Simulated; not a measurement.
# TlIn: the cost of one run

Computed with an electronic-structure code (DFT PBE, scalar-relativistic, plane waves, PAW, unless a step's input says otherwise).

## Step 1: Starting point

Symmetry: R-3m, No. 166, trigonal system. The conventional cell has a = 3.413 Å, b = 3.413 Å, c = 16.726 Å, α = 90.00°, β = 90.00°, γ = 120.00°. Tl (site symmetry -3m) is surrounded by 6 Tl at 3.41 Å and 6 In at 3.41 Å. In (site symmetry -3m) is surrounded by 6 In at 3.41 Å and 6 Tl at 3.41 Å.

Structure file:

```
CELL_PARAMETERS angstrom
1.70640 0.98519 5.57543
-1.70640 0.98519 5.57543
0.00000 -1.97038 5.57543
ATOMIC_POSITIONS crystal
Tl 0.50000 0.50000 0.50000
In 0.00000 0.00000 0.00000
```

The structure comes from the Materials Project (structure only).

## Step 2: Probe: one point at the start

File input.yaml:

```yaml
crystal:
  lattice:
    - [1.7063952716, 0.9851877694, 5.5754259406]
    - [-1.7063952716, 0.9851877694, 5.5754259406]
    - [0.0, -1.9703755388, 5.5754259406]
  atoms:
    - { symbol: Tl, position: [0.5, 0.5, 0.5] }
    - { symbol: In, position: [0.0, 0.0, 0.0] }
basis:
  ecutwfc: 420
kpoints:
  mp_grid: { grid: [6, 6, 6] }
hamiltonian:
  xc: pbe
scf:
  occupations: { method: gaussian, width: 0.1 }
output:
  forces: true
  stress: true
  eigenvalues: true
```

**Question.** How long does this run take on 1 thread of an Arm CPU, shared host, and how much memory does it need?

About 1.4 s, with a peak of 0.32 GiB.
